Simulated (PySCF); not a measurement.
# methyl 2-methylbutyrate (C6H12O2): a tour of settings, part 3 of 3

PySCF 2.14.0. Atoms count from 0.

## Step 6: J couplings: KT2/3-21G

Job settings and geometry (Å):

```
{"job": {"kind": "j", "xc": "KT2", "basis": "3-21G", "grid": 1}, "charge": 0, "multiplicity": 1}
C     -1.736772    -1.568167    -0.200795
C     -1.709832    -0.113722     0.252476
C     -0.487742     0.632117    -0.291011
C     -0.544068     2.120757     0.061121
C      0.774541     0.055969     0.320348
O      0.959445    -0.124420     1.494637
O      1.689416    -0.204774    -0.622472
C      2.936268    -0.722975    -0.178809
H     -0.864508    -2.100040     0.172733
H     -2.626519    -2.066374     0.176536
H     -1.740581    -1.633096    -1.287185
H     -1.683896    -0.071142     1.342845
H     -2.614192     0.393911    -0.089204
H     -0.424817     0.512554    -1.376150
H     -0.545544     2.246327     1.141455
H      0.316319     2.643562    -0.350720
H     -1.448432     2.567957    -0.344767
H      3.249706    -0.217474     0.736764
H      3.648704    -0.547120    -0.981302
H      2.847355    -1.793170     0.020463
```

Level: KT2/3-21G indirect spin-spin coupling, non-relativistic, gas phase.

The program printed:

```text
final grid: 71104 points
cycle   1  E = -390.2161672150  dE =  7.548e-01  |g| = 1.013e+00  |ddm| = 4.146e+00
cycle   2  E = -389.4558987148  dE =  7.603e-01  |g| = 2.133e+00  |ddm| = 3.232e+00
cycle   3  E = -390.3379804918  dE = -8.821e-01  |g| = 6.443e-01  |ddm| = 2.728e+00
cycle   4  E = -390.4240196122  dE = -8.604e-02  |g| = 1.309e-01  |ddm| = 6.863e-01
cycle   5  E = -390.4264245218  dE = -2.405e-03  |g| = 6.157e-02  |ddm| = 1.637e-01
cycle   6  E = -390.4273257590  dE = -9.012e-04  |g| = 1.110e-02  |ddm| = 8.045e-02
cycle   7  E = -390.4273549772  dE = -2.922e-05  |g| = 3.116e-03  |ddm| = 1.556e-02
cycle   8  E = -390.4273574105  dE = -2.433e-06  |g| = 4.892e-04  |ddm| = 4.981e-03
cycle   9  E = -390.4273574630  dE = -5.248e-08  |g| = 2.083e-04  |ddm| = 8.275e-04
cycle  10  E = -390.4273574743  dE = -1.128e-08  |g| = 3.983e-05  |ddm| = 3.288e-04
cycle  11  E = -390.4273574748  dE = -5.100e-10  |g| = 5.490e-06  |ddm| = 7.818e-05
converged SCF energy = -390.4273574748

Indirect spin-spin couplings (Hz)
  i      j    bonds     total        FC       PSO       DSO        SD
  0 C    1 C    1     23.703    23.555    -0.055     0.203         -
  0 C    2 C    2     -0.578    -0.493    -0.126     0.041         -
  0 C    3 C    3      3.694     3.749     0.004    -0.060         -
  0 C    4 C    3      0.507     0.453    -0.013     0.067         -
  0 C    8 H    1     97.721    95.851     1.042     0.828         -
  0 C    9 H    1     97.146    95.316     1.091     0.738         -
  0 C   10 H    1     97.633    95.775     1.075     0.783         -
  0 C   11 H    2     -3.166    -3.169     0.109    -0.107         -
  0 C   12 H    2     -3.071    -3.043     0.115    -0.143         -
  0 C   13 H    3      2.141     2.038    -0.024     0.127         -
  0 C   14 H    4     -0.497    -0.387     0.116    -0.226         -
  0 C   15 H    4      0.877     1.020     0.150    -0.293         -
  0 C   16 H    4     -0.377    -0.284     0.101    -0.193         -
  1 C    2 C    1     25.659    25.664    -0.281     0.277         -
  1 C    3 C    2     -0.470    -0.397    -0.101     0.028         -
  1 C    4 C    2     -1.467    -1.456    -0.107     0.097         -
  1 C    5 O    3     -0.328    -0.472     0.155    -0.011         -
  1 C    6 O    3     -0.921    -0.946     0.007     0.018         -
  1 C    7 C    4      0.318     0.355     0.022    -0.059         -
  1 C    8 H    2     -3.488    -3.521     0.095    -0.063         -
  1 C    9 H    2     -2.688    -2.686     0.121    -0.123         -
  1 C   10 H    2     -3.523    -3.521     0.099    -0.101         -
  1 C   11 H    1    104.212   102.364     0.767     1.081         -
  1 C   12 H    1    102.334   100.417     0.882     1.034         -
  1 C   13 H    2     -2.238    -2.316     0.057     0.021         -
  1 C   14 H    3      1.809     1.750    -0.041     0.100         -
  1 C   15 H    3      7.785     8.006     0.154    -0.376         -
  1 C   16 H    3      1.875     1.809    -0.029     0.095         -
  1 C   18 H    5     -0.188    -0.035     0.098    -0.252         -
  1 C   19 H    5      0.181     0.263     0.047    -0.129         -
  2 C    3 C    1     23.682    23.508    -0.073     0.248         -
  2 C    4 C    1     38.165    38.715    -0.938     0.389         -
  2 C    5 O    2      0.276    -0.506     0.775     0.007         -
  2 C    6 O    2    -16.029   -16.268     0.274    -0.035         -
  2 C    7 C    3      1.358     1.436     0.000    -0.078         -
  2 C    8 H    3      1.722     1.658    -0.066     0.130         -
  2 C    9 H    3      9.058     9.266     0.127    -0.335         -
  2 C   10 H    3      1.999     1.909    -0.069     0.158         -
  2 C   11 H    2     -3.668    -3.810     0.041     0.101         -
  2 C   12 H    2     -1.964    -2.074     0.048     0.063         -
  2 C   13 H    1    109.190   107.100     0.743     1.348         -
  2 C   14 H    2     -3.607    -3.717     0.076     0.035         -
  2 C   15 H    2     -2.385    -2.447     0.048     0.014         -
  2 C   16 H    2     -2.804    -2.908     0.099     0.004         -
  2 C   17 H    4     -0.674    -0.485     0.059    -0.248         -
  2 C   18 H    4     -0.564    -0.378     0.080    -0.267         -
  2 C   19 H    4     -0.696    -0.518     0.061    -0.240         -
  3 C    4 C    2     -2.167    -2.145    -0.114     0.092         -
  3 C    5 O    3     -0.395    -0.507     0.109     0.003         -
  3 C    6 O    3     -0.027    -0.013    -0.021     0.007         -
  3 C    8 H    4     -0.542    -0.421     0.127    -0.248         -
  3 C    9 H    4      0.430     0.560     0.142    -0.271         -
  3 C   10 H    4     -0.454    -0.364     0.104    -0.195         -
  3 C   11 H    3      1.230     1.182    -0.017     0.065         -
  3 C   12 H    3      2.277     2.194    -0.021     0.104         -
  3 C   13 H    2     -3.048    -3.107     0.103    -0.045         -
  3 C   14 H    1    100.639    98.878     0.914     0.847         -
  3 C   15 H    1     98.004    96.192     0.991     0.822         -
  3 C   16 H    1     99.181    97.388     0.989     0.804         -
  3 C   19 H    5      0.189     0.346     0.110    -0.267         -
  4 C    5 O    1     26.730    17.810     9.101    -0.181         -
  4 C    6 O    1     32.505    27.990     4.731    -0.216         -
  4 C    7 C    2     -1.852    -1.576    -0.268    -0.008         -
  4 C    8 H    4      0.368    -0.022    -0.165     0.555         -
  4 C    9 H    4     -0.307    -0.237     0.091    -0.162         -
  4 C   11 H    3      2.031     2.006    -0.263     0.288         -
  4 C   12 H    3      7.341     7.469     0.134    -0.262         -
  4 C   13 H    2     -4.543    -4.677    -0.164     0.298         -
  4 C   14 H    3      1.795     1.703    -0.187     0.279         -
  4 C   15 H    3      1.321     1.110    -0.094     0.306         -
  4 C   16 H    3      6.880     7.001     0.144    -0.265         -
  4 C   17 H    3      2.391     2.665    -0.414     0.140         -
  4 C   18 H    3      5.477     5.922     0.041    -0.486         -
  4 C   19 H    3      0.725     0.987    -0.190    -0.073         -
  5 O    7 C    3     -0.976    -1.228     0.260    -0.008         -
  5 O    8 H    5     -0.207    -0.041    -0.025    -0.140         -
  5 O   12 H    4      0.162     0.004    -0.016     0.173         -
  5 O   13 H    3     -0.184    -0.643     0.176     0.283         -
  5 O   18 H    4      0.181    -0.151     0.106     0.227         -
  6 O    7 C    1     17.905    18.728    -0.677    -0.146         -
  6 O    8 H    5     -0.206    -0.174     0.074    -0.106         -
  6 O   11 H    4      0.391     0.277    -0.027     0.141         -
  6 O   12 H    4     -1.544    -1.627    -0.073     0.157         -
  6 O   13 H    3     -0.328    -0.250     0.142    -0.220         -
  6 O   14 H    4      0.191     0.113    -0.034     0.113         -
  6 O   16 H    4     -0.764    -0.839    -0.065     0.140         -
  6 O   17 H    2     -1.975    -1.527    -0.499     0.050         -
  6 O   18 H    2    -11.967   -11.484    -0.503     0.021         -
  6 O   19 H    2     -2.139    -1.669    -0.521     0.051         -
  7 C   11 H    5     -0.191    -0.048     0.082    -0.225         -
  7 C   12 H    5      0.160     0.334     0.123    -0.296         -
  7 C   13 H    4      0.173     0.398     0.058    -0.282         -
  7 C   17 H    1    105.232   103.977     0.355     0.899         -
  7 C   18 H    1    107.267   106.032     0.397     0.838         -
  7 C   19 H    1    106.192   104.929     0.395     0.868         -
  8 H    9 H    2    -14.568   -13.305     0.978    -2.241         -
  8 H   10 H    2    -13.584   -12.398     0.916    -2.103         -
  8 H   11 H    3      3.003     3.118    -0.085    -0.030         -
  8 H   12 H    3     10.233    11.826     1.003    -2.595         -
  8 H   13 H    4     -0.359    -0.270     0.019    -0.108         -
  8 H   14 H    5     -0.388     0.013     0.353    -0.755         -
  8 H   15 H    5     -0.678    -0.126     0.512    -1.064         -
  8 H   16 H    5     -0.528     0.067     0.529    -1.124         -
  8 H   17 H    7     -0.224    -0.005     0.101    -0.320         -
  8 H   18 H    7     -0.342     0.005     0.155    -0.502         -
  8 H   19 H    7      0.581    -0.010    -0.463     1.054         -
  9 H   10 H    2    -14.304   -12.956     1.031    -2.379         -
  9 H   11 H    3      2.027     2.284     0.026    -0.283         -
  9 H   12 H    3      2.474     2.744     0.026    -0.296         -
  9 H   13 H    4     -1.223    -0.475     0.548    -1.296         -
  9 H   14 H    5     -0.543    -0.106     0.414    -0.851         -
  9 H   15 H    5     -0.316     0.345     0.586    -1.247         -
  9 H   16 H    5     -0.466    -0.062     0.379    -0.783         -
  9 H   17 H    7     -0.514    -0.004     0.344    -0.854         -
  9 H   18 H    7     -0.531    -0.000     0.339    -0.870         -
  9 H   19 H    7     -0.262    -0.011     0.154    -0.406         -
 10 H   11 H    3      9.966    11.551     1.010    -2.596         -
 10 H   12 H    3      2.301     2.619     0.056    -0.374         -
 10 H   13 H    4      0.430    -0.532    -0.822     1.785         -
 10 H   14 H    5     -0.524     0.071     0.532    -1.127         -
 10 H   15 H    5     -0.538    -0.113     0.416    -0.841         -
 10 H   16 H    5     -0.173     0.055     0.209    -0.437         -
 10 H   17 H    7     -0.514    -0.001     0.317    -0.830         -
 10 H   18 H    7     -0.320    -0.000     0.153    -0.473         -
 11 H   12 H    2    -13.352   -12.506     0.847    -1.693         -
 11 H   13 H    3      8.316     9.700     1.050    -2.435         -
 11 H   14 H    4      0.364    -0.453    -0.731     1.547         -
 11 H   15 H    4     -1.405    -0.603     0.600    -1.402         -
 11 H   16 H    4     -0.598    -0.329     0.145    -0.414         -
 11 H   17 H    6     -0.420     0.004     0.234    -0.657         -
 11 H   18 H    6     -0.646     0.025     0.402    -1.073         -
 11 H   19 H    6     -0.383    -0.036     0.172    -0.520         -
 12 H   13 H    3      1.629     1.744     0.067    -0.182         -
 12 H   14 H    4     -0.483    -0.335     0.040    -0.188         -
 12 H   15 H    4     -1.112    -0.342     0.583    -1.353         -
 12 H   16 H    4      0.323    -0.523    -0.771     1.616         -
 12 H   17 H    6     -0.672    -0.047     0.459    -1.084         -
 12 H   18 H    6     -0.617    -0.016     0.411    -1.012         -
 12 H   19 H    6     -0.590    -0.037     0.392    -0.945         -
 13 H   14 H    3      9.596    11.039     1.041    -2.484         -
 13 H   15 H    3      2.689     2.667    -0.059     0.082         -
 13 H   16 H    3      2.532     2.655     0.034    -0.157         -
 13 H   17 H    5     -0.829    -0.010     0.427    -1.246         -
 13 H   18 H    5     -0.414     0.069     0.134    -0.617         -
 13 H   19 H    5     -0.604     0.001     0.240    -0.845         -
 14 H   15 H    2    -14.037   -12.844     0.916    -2.109         -
 14 H   16 H    2    -13.858   -12.617     0.942    -2.182         -
 14 H   17 H    6     -0.160    -0.010     0.033    -0.183         -
 14 H   18 H    6     -0.569    -0.011     0.307    -0.865         -
 14 H   19 H    6     -0.626    -0.035     0.361    -0.952         -
 15 H   16 H    2    -14.290   -13.017     0.978    -2.250         -
 15 H   18 H    6     -0.189    -0.013     0.017    -0.193         -
 15 H   19 H    6     -0.643    -0.040     0.351    -0.953         -
 16 H   17 H    6     -0.578    -0.018     0.377    -0.937         -
 16 H   18 H    6     -0.494     0.050     0.343    -0.887         -
 16 H   19 H    6     -0.682    -0.028     0.449    -1.103         -
 17 H   18 H    2    -12.463   -11.034     0.933    -2.362         -
 17 H   19 H    2    -13.465   -12.288     0.869    -2.046         -
 18 H   19 H    2    -12.426   -11.010     0.999    -2.414         -
```

It took 12 s on 1 thread of Arm Neoverse V1, shared host.

The basis is not made for couplings: without tight functions at the nuclei these values are rough.

In short: J(C2,H13) 109.2 Hz, J(C7,H17) 106.2 Hz, J(C1,H11) 104.2 Hz (means over like pairs).

## Step 7: Run by run: spin-spin couplings

Couplings (Hz), each a mean over the pairs like the one named, with basis size and wall time:

| run | C7–H17 | C2–H13 | C1–H11 | C2–C4 | C3–H14 | C1–H12 | C0–H8 | functions | time |
| --- | --- | --- | --- | --- | --- | --- | --- | --- | --- |
| PBE0/ANO-RCC-VDZP | 121.3 | 111.2 | 106.7 | 105.5 | 103.0 | 103.0 | 101.0 | 172 | 67 s |
| HCTH407/pcSseg-1 in tetrahydrofuran | 145.4 | 143.3 | 136.3 | 67.4 | 132.4 | 136.3 | 130.1 | 196 | 23 s |
| KT2/3-21G | 106.2 | 109.2 | 104.2 | 38.2 | 99.3 | 102.3 | 97.5 | 96 | 12 s |

## Step 8: Summary of results

What follows sums up all 3 parts.

| quantity | value |
| --- | --- |
| largest coupling of the table (PBE0/ANO-RCC-VDZP) | 1J(C,H) C7–H17, 121.3 Hz |
| 13C shifts against TMS (KT2/pcSseg-1, acetone) | 177.4, 53.2, 49.2, 34.9, 23.0, 16.4 ppm |
| 1H shifts against TMS (KT2/pcSseg-1, acetone, means over atoms taken as alike) | 4.03, 2.42, 1.74, 1.50, 1.27, 0.95 ppm |
| shieldings of O (KT2/pcSseg-1, acetone) | O5 -26.8, O6 128.3 ppm |
| range of J(C7,H17), mean over like pairs | 106.2 to 145.4 Hz |
| property runs in this session | 5, of which 1 failed and 0 gave unsound results |

**Reading.** Single values in the summary come from the first run of each kind that ended normally (PBE0/ANO-RCC-VDZP; KT2/pcSseg-1), which need not be the best level. Of the pairs tabulated at PBE0/ANO-RCC-VDZP, C7–H17 (mean over like pairs) couples most strongly (121.3 Hz; Fermi contact 120.3 Hz). Couplings across rotatable bonds belong to this one conformer; where others are populated, the observed values are averages. H17, H18, H19 (mean) (hydrogen on a methyl carbon bonded to O) lies farthest downfield among hydrogen, at 4.03 ppm; its carbon carries O, hence the downfield position. At KT2/pcSseg-1: The largest span, 586 ppm, is at O5, where the paramagnetic term is -434 ppm. The coupling C7–H17, as a mean over pairs of its kind, runs from 106.2 Hz (KT2/3-21G) to 145.4 Hz (HCTH407/pcSseg-1 in tetrahydrofuran). Couplings from bases without tight functions are rough.
